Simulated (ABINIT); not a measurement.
# Cu3F (P4mm) in ABINIT: single point with PBE

Aim: the single point of Cu3F with PBE.

Everything below comes from runs of ABINIT 10.8.3 (patched build). Logs are shortened: lines on timing, memory, paths and dates and some standing lists are left out, and cuts for length are marked. The log counts tension as positive stress, the text compression.

### 1 The cell of the first run

It takes space group P4mm (No. 99, tetragonal). Conventional cell: a = 3.651 Å, b = 3.651 Å, c = 4.680 Å, α = 90.00°, β = 90.00°, γ = 90.00°. Cu (site symmetry 2mm) has 2 F at 2.03 Å as nearest neighbours. Around Cu (site symmetry 4mm) lie 4 Cu at 2.59 Å and 4 F at 2.75 Å. F (site symmetry 4mm) has 4 Cu at 2.03 Å as nearest neighbours.

The cell was built by a generator and needn't be a form met in nature.

### 2 Single point, PBE (cell stretched)

File run.abi:

```
# Pseudopotentials
pp_dirpath "./"
pseudos "Cu.upf, F.upf"

# Structure
acell 3*1.0 Angstrom
rprim
     3.6512349739     0.0000000000     0.0000000000
     0.0000000000     3.6512349739     0.0000000000
     0.0000000000     0.0000000000     4.6797841925
ntypat 2
znucl 29 9
natom 4
typat 1 1 1 2
xred
     0.0000000000     0.5000000000     0.6689970900
     0.5000000000     0.0000000000     0.6689970900
     0.5000000000     0.5000000000     0.0611796300
     0.0000000000     0.0000000000     0.8578671000
chkprim 0
chksymtnons 0
tolsym 1.0e-6

# Plane-wave basis
ecut 48.0

# k points
kptopt 1
ngkpt 6 6 4
nshiftk 1
shiftk 0.0 0.0 0.0

# Exchange and correlation
ixc 11

# Bands and occupations
nband 39
occopt 3
tsmear 0.05 eV

# SCF cycle
nstep 100
tolvrs 1.0e-10

# Output
iomode 3
prtwf 0
prtden 0
prteig 0
prtebands 0
enunit 1
```

Potentials or basis: PseudoDojo NC SR PBE v0.4 stringent.

Run with:

```console
$ abinit run.abi > log 2>&1
```

run.abo:

```text
.Version 10.8.3 of ABINIT
 Symmetries : space group P4 m m (# 99); Bravais tP (primitive tetrag.)
================================================================================
 Values of the parameters that define the memory need of the present run
     intxc =       0    ionmov =       0      iscf =       7    lmnmax =       6
     lnmax =       6     mgfft =      60  mpssoang =       3    mqgrid =    3001
     natom =       4  nloc_mem =       1    nspden =       1   nspinor =       1
    nsppol =       1      nsym =       8    n1xccc =    2501    ntypat =       2
    occopt =       3   xclevel =       2
       mpw =        6706          nfft =      121500          nkpt =          30
================================================================================
================================================================================

--------------------------------------------------------------------------------
------------- Echo of variables that govern the present computation ------------
--------------------------------------------------------------------------------
 -outvars: echo values of preprocessed input variables --------
            acell      1.8897261259E+00  1.8897261259E+00  1.8897261259E+00 Bohr
              amu      6.35460000E+01  1.89984032E+01
          chkprim           0
      chksymtnons           0
             ecut      4.80000000E+01 Hartree
           enunit           1
              ixc          11
         kptrlatt        6    0    0      0    6    0      0    0    4
          kptrlen      3.53740418E+01
            natom           4
            nband          39
            ngfft          45      45      60
             nkpt          30
            nstep         100
             nsym           8
           ntypat           2
           occopt           3
           prtden           0
        prtebands           0
           prteig           0
            prtwf           0
            rprim      3.6512349739E+00  0.0000000000E+00  0.0000000000E+00
                       0.0000000000E+00  3.6512349739E+00  0.0000000000E+00
                       0.0000000000E+00  0.0000000000E+00  4.6797841925E+00
          spgroup          99
           tolsym      1.00000000E-06
           tolvrs      1.00000000E-10
           tsmear      1.83746611E-03 Hartree
            typat      1  1  1  2
           xangst      0.0000000000E+00  1.8256174869E+00  3.1307620066E+00
                       1.8256174869E+00  0.0000000000E+00  3.1307620066E+00
                       1.8256174869E+00  1.8256174869E+00  2.8630746538E-01
                       0.0000000000E+00  0.0000000000E+00  4.0146328938E+00
            xcart      0.0000000000E+00  3.4499170610E+00  5.9162827579E+00
                       3.4499170610E+00  0.0000000000E+00  5.9162827579E+00
                       3.4499170610E+00  3.4499170610E+00  5.4104269737E-01
                       0.0000000000E+00  0.0000000000E+00  7.5865566654E+00
[... 140 lines left out ...]
    1      0.00000000000000     1.82561748695000     3.13076200661050
    2      1.82561748695000     0.00000000000000     3.13076200661050
    3      1.82561748695000     1.82561748695000     0.28630746537700
    4      0.00000000000000     0.00000000000000     4.01463289384582

 cartesian forces (hartree/bohr) at end:
    1     -0.00000000000000    -0.00000000000000    -0.02179604298845
    2     -0.00000000000000    -0.00000000000000    -0.02179604298845
    3     -0.00000000000000    -0.00000000000000     0.01379163262345
    4     -0.00000000000000    -0.00000000000000     0.02980045335346
 frms,max,avg= 1.3001318E-02 2.9800453E-02   0.000E+00  0.000E+00 -1.091E-05 h/b

 cartesian forces (eV/Angstrom) at end:
    1     -0.00000000000000    -0.00000000000000    -1.12079759402921
    2     -0.00000000000000    -0.00000000000000    -1.12079759402921
    3     -0.00000000000000    -0.00000000000000     0.70919426385250
    4     -0.00000000000000    -0.00000000000000     1.53240092420591
 frms,max,avg= 6.6855463E-01 1.5324009E+00   0.000E+00  0.000E+00 -5.608E-04 e/A
 length scales=  1.889726125908  1.889726125908  1.889726125908 bohr
              =  1.000000000000  1.000000000000  1.000000000000 angstroms
 Fermi (or HOMO) energy (eV) =   4.80307   Average Vxc (eV)= -10.54120
 Eigenvalues (   eV  ) for nkpt=  30  k points:
 kpt#   1, nband= 39, wtk=  0.00694, kpt=  0.0000  0.0000  0.0000 (reduced coord)
-106.97968 -106.97144 -106.49689  -64.46163  -64.46163  -64.36411  -64.36219  -64.36219
 -64.35431  -63.94899  -63.89730  -63.89730  -20.04637   -2.27385   -2.27385   -2.17503
  -0.61249    1.69358    2.01007    2.50362    2.50362    2.50966    3.39213    3.51996
   3.52167    3.56060    3.56060    3.72665    3.76340    3.81864    3.81864    3.98869
   6.58409    8.63607   10.91202   10.91202   12.21753   15.31953   16.08634
 prteigrs : prtvol=0 or 1, do not print more k-points.

--- !EnergyTerms
iteration_state     : {dtset: 1, }
comment             : Components of total free energy in Hartree
kinetic             :  2.94087152002483E+02
hartree             :  2.50083447943130E+02
xc                  : -7.79135431235358E+01
Ewald energy        : -3.01663524596067E+02
psp_core            :  1.00890551422018E+01
local_psp           : -6.67109487750473E+02
non_local_psp       : -1.11993367246697E+02
internal            : -6.04420267628959E+02
'-kT*entropy'       : -5.99148878272187E-04
total_energy        : -6.04420866777837E+02
total_energy_eV     : -1.64471296610223E+04
band_energy         : -6.44746621310659E+01
...

 Cartesian components of stress tensor (hartree/bohr^3)
  sigma(1 1)= -2.15939026E-04  sigma(3 2)=  0.00000000E+00
  sigma(2 2)= -2.15939026E-04  sigma(3 1)=  0.00000000E+00
  sigma(3 3)=  2.40232914E-04  sigma(2 1)=  0.00000000E+00

-Cartesian components of stress tensor (GPa)         [Pressure=  1.8795E+00 GPa]
- sigma(1 1)= -6.35314548E+00  sigma(3 2)=  0.00000000E+00
- sigma(2 2)= -6.35314548E+00  sigma(3 1)=  0.00000000E+00
- sigma(3 3)=  7.06789635E+00  sigma(2 1)=  0.00000000E+00

== END DATASET(S) ==============================================================
================================================================================

 -outvars: echo values of variables after computation  --------
            acell      1.8897261259E+00  1.8897261259E+00  1.8897261259E+00 Bohr
           etotal     -6.0442086678E+02
            fcart     -0.0000000000E+00 -0.0000000000E+00 -2.1796042988E-02
                      -0.0000000000E+00 -0.0000000000E+00 -2.1796042988E-02
                      -0.0000000000E+00 -0.0000000000E+00  1.3791632623E-02
                      -0.0000000000E+00 -0.0000000000E+00  2.9800453353E-02
            rprim      3.6512349739E+00  0.0000000000E+00  0.0000000000E+00
                       0.0000000000E+00  3.6512349739E+00  0.0000000000E+00
                       0.0000000000E+00  0.0000000000E+00  4.6797841925E+00
           strten     -2.1593902594E-04 -2.1593902594E-04  2.4023291412E-04
                       0.0000000000E+00  0.0000000000E+00  0.0000000000E+00
           xangst      0.0000000000E+00  1.8256174869E+00  3.1307620066E+00
                       1.8256174869E+00  0.0000000000E+00  3.1307620066E+00
                       1.8256174869E+00  1.8256174869E+00  2.8630746538E-01
                       0.0000000000E+00  0.0000000000E+00  4.0146328938E+00
             xred      0.0000000000E+00  5.0000000000E-01  6.6899709000E-01
                       5.0000000000E-01  0.0000000000E+00  6.6899709000E-01
                       5.0000000000E-01  5.0000000000E-01  6.1179630000E-02
                       0.0000000000E+00  0.0000000000E+00  8.5786710000E-01
 Calculation completed.
```

Wall time 8.5 min (1 thread of Arm Neoverse V1, shared host); peak memory 0.19 GiB.

Results:

* Free energy: -16447.1297 eV
* Pressure: 1.9 GPa
* Largest force: 1.532 eV/Å
* Band gap on the k mesh: none (metal or under the smearing width)
* Valence electrons inside the program's atomic spheres: Cu 17.32, 17.30; F 7.10

Forces on the atoms (eV/Å):
```
Cu   0.000  0.000 -1.121
Cu   0.000  0.000 -1.121
Cu   0.000  0.000  0.709
F    0.000  0.000  1.532
```

Stress tensor (GPa, compression positive):
```
 6.35  0.00  0.00
 0.00  6.35  0.00
 0.00  0.00 -7.07
```

Levels at points of the mesh, in eV from the Fermi level:
```tsv
k point	band 28	band 29	band 30	band 31	band 32	band 33	band 34	band 35	band 36	band 37
(0.00, 0.00, 0.00)	-1.08	-1.04	-0.98	-0.98	-0.81	1.78	3.83	6.11	6.11	7.41
(0.50, 0.00, 0.00)	-1.23	-1.12	-0.96	-0.95	-0.22	-0.06	4.50	4.83	5.95	7.30
(0.50, 0.50, 0.00)	-1.44	-1.04	-1.04	-1.03	-0.46	2.63	2.63	4.61	5.86	6.94
(0.00, 0.00, 0.50)	-1.29	-1.20	-1.06	-1.06	-0.81	-0.73	7.18	7.18	8.12	8.57
(0.50, 0.00, 0.50)	-1.24	-1.13	-1.02	-0.94	0.10	1.13	1.43	2.15	8.46	10.58
(0.50, 0.50, 0.50)	-1.22	-1.04	-1.04	-0.98	-0.29	2.86	2.95	2.95	4.49	4.49
```

Caveat: the run has no spin polarisation; semilocal functionals often make such compounds metallic where correlation or magnetic order opens a gap, which also shifts bond lengths.
